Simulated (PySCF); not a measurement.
# NdF₆ (-3): ligand-field states, part 2 of 2

PySCF 2.14.0. Atoms count from 0. Earlier steps stand in the parts before.

## 5. Ligand-field states: state-averaged CASSCF (axial bond length × 1.05) in water

What the job is given:

```
{"job": {"kind": "lf", "basis": {"metal": "x2c-TZVPall", "ligand": "x2c-SVPall"}, "nevpt": false, "solvent": "water", "reuse": true}, "charge": -3, "metal": "Nd", "open_shell": "f3"}
Nd     0.000000     0.000000     0.000000
F      0.000000     0.000000     2.397100
F      0.000000     0.000000    -2.397100
F      2.283000     0.000000     0.000000
F     -2.283000     0.000000     0.000000
F      0.000000     2.283000     0.000000
F     -0.000000    -2.283000     0.000000
```

Method: state-averaged CASSCF of the metal f shell, state-interaction spin-orbit coupling.

What it wrote:

```text
basis functions 188, electrons 117, active (3e, 7o)
start from the orbitals of the previous structure
stage 1: DIIS on the effective Fock matrix, level shift 0.30
cycle   1  E = -10216.2802796576  dE = -1.022e+04  max|g| = 2.014e+01
cycle   2  E = -10217.3658441632  dE = -1.086e+00  max|g| = 4.231e-01
cycle   3  E = -10217.4187439288  dE = -5.290e-02  max|g| = 1.002e-01
cycle   4  E = -10217.4196311352  dE = -8.872e-04  max|g| = 1.224e-01
cycle   5  E = -10217.4260761125  dE = -6.445e-03  max|g| = 6.238e-02
cycle   6  E = -10217.4274514128  dE = -1.375e-03  max|g| = 2.628e-02
cycle   7  E = -10217.4280211154  dE = -5.697e-04  max|g| = 1.243e-02
cycle   8  E = -10217.4280863959  dE = -6.528e-05  max|g| = 3.327e-03
cycle   9  E = -10217.4280935198  dE = -7.124e-06  max|g| = 3.926e-03
cycle  10  E = -10217.4280969779  dE = -3.458e-06  max|g| = 4.406e-03
...
cycle  33  E = -10217.4281091821  dE = -5.544e-09  max|g| = 2.056e-04
cycle  34  E = -10217.4281091911  dE = -9.013e-09  max|g| = 2.008e-04
cycle  35  E = -10217.4281091962  dE = -5.115e-09  max|g| = 1.885e-04
cycle  36  E = -10217.4281092069  dE = -1.071e-08  max|g| = 1.503e-04
cycle  37  E = -10217.4281092037  dE =  3.240e-09  max|g| = 1.639e-04
cycle  38  E = -10217.4281092041  dE = -4.638e-10  max|g| = 1.550e-04
cycle  39  E = -10217.4281092083  dE = -4.191e-09  max|g| = 1.368e-04
cycle  40  E = -10217.4281092105  dE = -2.168e-09  max|g| = 1.193e-04
stage 2: quasi-Newton rotations from the point of smallest gradient
cycle  42  E = -10217.4281092308  dE = -2.029e-08  max|g| = 1.984e-05
cycle  43  E = -10217.4281092317  dE = -9.659e-10  max|g| = 6.175e-06
converged average energy = -10217.4281092317

 mult deg   label        CASSCF/cm-1   NEVPT2/cm-1
   4   1   4B1u                0.0
   4   2   4Eu               145.8
   4   1   4A1u              257.2
   4   1   4B2u              312.1
   4   1   4B1u              459.4
   4   2   4Eu               678.4
   4   1   4A2u              706.5
   4   1   4A1u              739.2
   4   2   4Eu               787.2
   4   1   4B2u              846.0
   2   1   2A2u            14290.1
   2   2   2Eu             14302.3
   2   1   2B2u            14364.3
   2   2   2Eu             14374.9
   4   2   4Eu             14465.0
   2   1   2A1u            14645.7
   2   1   2B1u            14666.9
   2   1   2A2u            14670.0
   2   2   2Eu             14680.5
   4   1   4A2u            14687.3
   4   1   4A1u            14739.9
   4   1   4B2u            14819.8
   4   2   4Eu             14864.6
   4   1   4B1u            15063.0
   2   1   2A1u            18928.1
   2   1   2A2u            18967.8
   2   2   2Eu             18972.4
   2   1   2B2u            19005.3
   2   1   2B1u            19022.3
   2   2   2Eu             19090.2
   2   1   2A1u            19109.0
   2   1   2A2u            21205.7
   2   2   2Eu             21255.4
   2   1   2B2u            21329.3
   2   2   2Eu             21586.0
   2   1   2B1u            21635.9
   2   2   2Eu             21898.6
   2   1   2A1u            21943.1
   2   1   2A2u            21999.6
   2   1   2B2u            22033.2
   2   1   2B1u            22049.7
   2   2   2Eu             22064.2
   4   2   4Eu             22365.6
   4   1   4B2u            22449.3
   4   1   4A1u            22764.6
   4   1   4B1u            22939.0
   4   1   4A2u            23242.6
   4   2   4Eu             23269.2
   4   1   4A1u            23830.5
   2   1   2B2u            26161.5
   2   1   2B1u            26279.9
   2   2   2Eu             26292.2
   2   2   2Eu             26445.9
   2   1   2A2u            26515.7
   2   1   2A1u            26542.8
   2   1   2B2u            34369.1
   2   2   2Eu             34384.1
   2   1   2A2u            34495.0
   2   1   2A1u            34522.5
   2   2   2Eu             34553.1

spin-orbit levels / cm-1
      0.00  x2  4Eu 0.42 4B1u 0.28 4A1u 0.08
     11.99  x2  4Eu 0.34 4A1u 0.23 4B1u 0.17
    199.87  x2  4B1u 0.31 4B2u 0.27 4Eu 0.09
    436.48  x2  4Eu 0.44 4Eu 0.17 4A1u 0.15
    487.68  x2  4Eu 0.31 4B2u 0.19 4A1u 0.17
   1973.01  x2  4Eu 0.34 4B1u 0.22 4A1u 0.13
   1977.71  x2  4Eu 0.41 4A1u 0.30 4Eu 0.09
   2108.58  x2  4B2u 0.35 4B1u 0.32 4Eu 0.14
   2283.04  x2  4Eu 0.24 4A1u 0.21 4A2u 0.16
   2283.68  x2  4Eu 0.38 4A1u 0.22 4Eu 0.10
   2315.71  x2  4Eu 0.31 4Eu 0.26 4A2u 0.13
   4008.70  x2  4Eu 0.42 4A1u 0.33 4B1u 0.08
   4012.48  x2  4Eu 0.39 4B1u 0.24 4Eu 0.14
   4160.83  x2  4B2u 0.36 4B1u 0.32 4Eu 0.12
   4348.60  x2  4Eu 0.42 4A2u 0.23 4B1u 0.09
   4352.58  x2  4Eu 0.49 4A1u 0.21 4Eu 0.08
   4357.13  x2  4A1u 0.28 4B2u 0.25 4Eu 0.12
   4393.24  x2  4Eu 0.34 4Eu 0.23 4A2u 0.21
   6061.45  x2  4Eu 0.49 4B1u 0.28 4A1u 0.11
   6103.88  x2  4Eu 0.41 4A1u 0.34 4B1u 0.14
   6285.18  x2  4B2u 0.40 4B1u 0.38 4B1u 0.05
   6515.40  x2  4Eu 0.55 4Eu 0.12 4B2u 0.11
   6565.20  x2  4Eu 0.36 4A2u 0.28 4Eu 0.10
   6604.81  x2  4A1u 0.30 4A2u 0.28 4Eu 0.28
   6633.06  x2  4Eu 0.26 4A1u 0.25 4Eu 0.23
   6650.47  x2  4Eu 0.45 4B2u 0.32 4Eu 0.10
  15442.33  x2  2Eu 0.52 2A2u 0.22 2A1u 0.05
  15565.76  x2  4Eu 0.37 2B2u 0.16 4Eu 0.09
  15609.35  x2  2Eu 0.43 2A2u 0.12 2A1u 0.09
  15683.00  x2  4Eu 0.21 2B2u 0.18 2B1u 0.11
```

Run time: 33 s. Hardware: 1 thread of Arm Neoverse V1, shared host; peak memory 0.56 GiB.

Warnings kept with the result: spin Hamiltonian not valid, low-lying orbital states.

Key values:

```csv
quantity,value
spin-orbit constant ζ,920 cm⁻¹
```

Powder susceptibility:

```csv
T (K),χT (cm³ K/mol),μ(eff)
2,0.650,2.28
20,1.009,2.84
100,1.237,3.15
300,1.526,3.49
```

## 6. Ligand-field states: state-averaged CASSCF (axial bond length × 1.1) in water

The job, as its differences from that of step 5:

```diff
@@ -2,4 +2,4 @@
 Nd     0.000000     0.000000     0.000000
-F      0.000000     0.000000     2.397100
-F      0.000000     0.000000    -2.397100
+F      0.000000     0.000000     2.511300
+F      0.000000     0.000000    -2.511300
 F      2.283000     0.000000     0.000000
```

With the program's defaults for keys left out, this is: state-averaged CASSCF of the metal f shell, state-interaction spin-orbit coupling.

What it wrote:

```text
basis functions 188, electrons 117, active (3e, 7o)
start from the orbitals of the previous structure
stage 1: DIIS on the effective Fock matrix, level shift 0.30
cycle   1  E = -10217.2557719773  dE = -1.022e+04  max|g| = 9.325e+00
cycle   2  E = -10217.4097914144  dE = -1.540e-01  max|g| = 1.379e-01
cycle   3  E = -10217.4179016495  dE = -8.110e-03  max|g| = 3.452e-02
cycle   4  E = -10217.4177259019  dE =  1.757e-04  max|g| = 5.982e-02
cycle   5  E = -10217.4187508109  dE = -1.025e-03  max|g| = 3.901e-02
cycle   6  E = -10217.4192657736  dE = -5.150e-04  max|g| = 1.480e-02
cycle   7  E = -10217.4193367974  dE = -7.102e-05  max|g| = 1.552e-02
cycle   8  E = -10217.4193623016  dE = -2.550e-05  max|g| = 1.265e-02
cycle   9  E = -10217.4193705062  dE = -8.205e-06  max|g| = 1.182e-02
cycle  10  E = -10217.4193773332  dE = -6.827e-06  max|g| = 1.037e-02
cycle  11  E = -10217.4193831167  dE = -5.783e-06  max|g| = 9.689e-03
cycle  12  E = -10217.4193879455  dE = -4.829e-06  max|g| = 8.743e-03
cycle  13  E = -10217.4193938712  dE = -5.926e-06  max|g| = 7.690e-03
cycle  14  E = -10217.4193970020  dE = -3.131e-06  max|g| = 6.857e-03
cycle  15  E = -10217.4193999658  dE = -2.964e-06  max|g| = 6.164e-03
cycle  16  E = -10217.4194007444  dE = -7.786e-07  max|g| = 5.755e-03
cycle  17  E = -10217.4194011149  dE = -3.705e-07  max|g| = 5.209e-03
cycle  18  E = -10217.4194017759  dE = -6.611e-07  max|g| = 5.029e-03
cycle  19  E = -10217.4194021440  dE = -3.680e-07  max|g| = 5.028e-03
cycle  20  E = -10217.4194027863  dE = -6.424e-07  max|g| = 5.104e-03
cycle  21  E = -10217.4194031419  dE = -3.556e-07  max|g| = 5.043e-03
cycle  22  E = -10217.4194034877  dE = -3.458e-07  max|g| = 4.947e-03
cycle  23  E = -10217.4194053524  dE = -1.865e-06  max|g| = 3.666e-03
cycle  24  E = -10217.4194075026  dE = -2.150e-06  max|g| = 3.113e-03
cycle  25  E = -10217.4194081875  dE = -6.850e-07  max|g| = 2.730e-03
cycle  26  E = -10217.4194084916  dE = -3.041e-07  max|g| = 2.688e-03
stage 2: quasi-Newton rotations from the point of smallest gradient
cycle  28  E = -10217.4194109402  dE = -2.449e-06  max|g| = 4.328e-04
cycle  29  E = -10217.4194110763  dE = -1.360e-07  max|g| = 1.620e-04
cycle  30  E = -10217.4194110908  dE = -1.453e-08  max|g| = 4.742e-05
cycle  31  E = -10217.4194110922  dE = -1.342e-09  max|g| = 1.071e-05
cycle  32  E = -10217.4194110922  dE = -5.821e-11  max|g| = 2.722e-06
converged average energy = -10217.4194110922

 mult deg   label        CASSCF/cm-1   NEVPT2/cm-1
   4   1   4B1u                0.0
   4   2   4Eu                98.9
   4   1   4A1u              174.1
   4   1   4B2u              396.5
   4   1   4B1u              543.9
   4   2   4Eu               630.2
   4   1   4A2u              688.1
   4   1   4A1u              714.5
   4   2   4Eu               766.5
   4   1   4B2u              849.6
   2   1   2A2u            14293.6
   2   2   2Eu             14312.5
   2   1   2B2u            14364.7
   2   2   2Eu             14383.8
   4   2   4Eu             14389.8
   2   1   2A1u            14623.7
   2   1   2A2u            14651.0
   2   1   2B1u            14659.4
   2   2   2Eu             14667.6
   4   1   4A1u            14733.9
   4   1   4B2u            14790.5
   4   1   4A2u            14808.0
   4   2   4Eu             14882.6
   4   1   4B1u            15036.6
   2   1   2A1u            18873.0
   2   1   2A2u            18907.3
   2   2   2Eu             18978.2
   2   1   2B2u            19043.0
   2   1   2B1u            19065.6
   2   2   2Eu             19138.8
   2   1   2A1u            19157.3
   2   1   2A2u            21117.6
   2   2   2Eu             21170.6
   2   1   2B2u            21245.4
   2   1   2B1u            21578.1
   2   2   2Eu             21663.5
   2   1   2A1u            21893.5
   2   1   2A2u            21943.7
   2   2   2Eu             21956.3
   2   2   2Eu             22066.9
   2   1   2B2u            22114.3
   2   1   2B1u            22118.0
   4   2   4Eu             22387.9
   4   1   4B2u            22526.2
   4   1   4A1u            22711.0
   4   1   4B1u            23008.3
   4   1   4A2u            23209.7
   4   2   4Eu             23256.6
   4   1   4A1u            23777.1
   2   1   2B2u            26051.0
   2   1   2B1u            26165.1
   2   2   2Eu             26227.8
   2   2   2Eu             26536.0
   2   1   2A2u            26604.8
   2   1   2A1u            26656.9
   2   1   2B2u            34360.8
   2   2   2Eu             34384.0
   2   1   2A2u            34464.9
   2   1   2A1u            34493.4
   2   2   2Eu             34550.9

spin-orbit levels / cm-1
      0.00  x2  4Eu 0.39 4A1u 0.28 4B1u 0.14
      9.76  x2  4Eu 0.41 4B1u 0.29 4A1u 0.08
    288.40  x2  4B1u 0.33 4B2u 0.29 4Eu 0.15
    428.74  x2  4Eu 0.48 4A2u 0.15 4A1u 0.15
    507.74  x2  4Eu 0.37 4B2u 0.18 4A1u 0.17
   1965.82  x2  4Eu 0.35 4B1u 0.24 4A1u 0.13
   1971.32  x2  4Eu 0.41 4A1u 0.30 4Eu 0.10
   2207.30  x2  4B1u 0.33 4B2u 0.33 4Eu 0.18
   2292.58  x2  4Eu 0.28 4A1u 0.21 4A2u 0.15
   2304.80  x2  4Eu 0.39 4A1u 0.22 4Eu 0.09
   2329.13  x2  4Eu 0.32 4Eu 0.25 4A2u 0.16
   4002.60  x2  4Eu 0.41 4A1u 0.33 4B1u 0.09
   4003.48  x2  4Eu 0.40 4B1u 0.25 4Eu 0.11
   4272.01  x2  4B1u 0.33 4B2u 0.31 4Eu 0.17
   4363.76  x2  4Eu 0.51 4A1u 0.09 4Eu 0.08
   4374.27  x2  4Eu 0.37 4A1u 0.16 4A2u 0.16
   4374.30  x2  4A1u 0.28 4B2u 0.25 4Eu 0.11
   4408.90  x2  4Eu 0.32 4Eu 0.27 4A2u 0.21
   6058.81  x2  4Eu 0.49 4B1u 0.31 4A1u 0.11
   6093.98  x2  4Eu 0.44 4A1u 0.37 4B1u 0.12
   6405.91  x2  4B2u 0.41 4B1u 0.35 4Eu 0.09
   6521.04  x2  4Eu 0.55 4B2u 0.13 4Eu 0.10
   6602.15  x2  4Eu 0.37 4A2u 0.27 4A1u 0.09
   6615.63  x2  4Eu 0.31 4A1u 0.30 4A2u 0.29
   6662.88  x2  4Eu 0.33 4B2u 0.21 4A1u 0.21
   6664.96  x2  4Eu 0.40 4B2u 0.33 4Eu 0.14
  15478.07  x2  2Eu 0.46 2A2u 0.19 2Eu 0.12
  15558.90  x2  4Eu 0.54 4Eu 0.10 2B2u 0.08
  15653.58  x2  2Eu 0.40 2A2u 0.16 2A1u 0.12
  15692.52  x2  2B2u 0.28 2Eu 0.18 4Eu 0.11
```

Wall time 27 s (1 thread of Arm Neoverse V1, shared host); peak memory 0.56 GiB.

Warnings kept with the result: spin Hamiltonian not valid, low-lying orbital states.

Key values:

```csv
quantity,value
spin-orbit constant ζ,921 cm⁻¹
```

Powder susceptibility:

```csv
T (K),χT (cm³ K/mol),μ(eff)
2,0.757,2.46
20,1.132,3.01
100,1.281,3.20
300,1.531,3.50
```

## 7. The runs side by side

From the CASSCF states (cm⁻¹; the spread is that of the fitted one-electron ligand-field levels):

```csv
step,setting,ground state,next state,orbital spread,ζ,"μ(eff), 300 K"
2,as given,4A2u,4T2u at 218,1634,919,3.47
3,axial bond length × 0.9,4B1u,4B2u at 67,2987,915,3.32
4,axial bond length × 0.95,4B1u,4B2u at 128,2182,917,3.41
5,axial bond length × 1.05,4B1u,4Eu at 146,1639,920,3.49
6,axial bond length × 1.1,4B1u,4Eu at 99,1679,921,3.50
```

## 8. What came out

The summary covers parts 1 to 2.

| quantity | value |
| --- | --- |
| spin-orbit constant ζ (step 2, state-averaged CASSCF in water) | 919 cm⁻¹ |
| ground multiplicity, μ(eff) at 300 K (step 2, 6 donors at 2.28 Å) | 4, 3.47 μB |
| ground multiplicity, μ(eff) at 300 K (step 3, 6 donors at 2.05 to 2.28 Å) | 4, 3.32 μB |
| ground multiplicity, μ(eff) at 300 K (step 4, 6 donors at 2.17 to 2.28 Å) | 4, 3.41 μB |
| ground multiplicity, μ(eff) at 300 K (step 5, 6 donors at 2.28 to 2.40 Å) | 4, 3.49 μB |
| ground multiplicity, μ(eff) at 300 K (step 6, 6 donors at 2.28 to 2.51 Å) | 4, 3.50 μB |

What this shows: In step 2, χT goes from 0.74 at 2 K to 1.50 cm³ K/mol at 300 K, as higher levels fill or mix in. The spread of the ligand-field levels runs from 1634 cm⁻¹ (as given) to 2987 cm⁻¹ (axial bond length × 0.9); μ(eff) at 300 K: 3.32 to 3.50 μB.
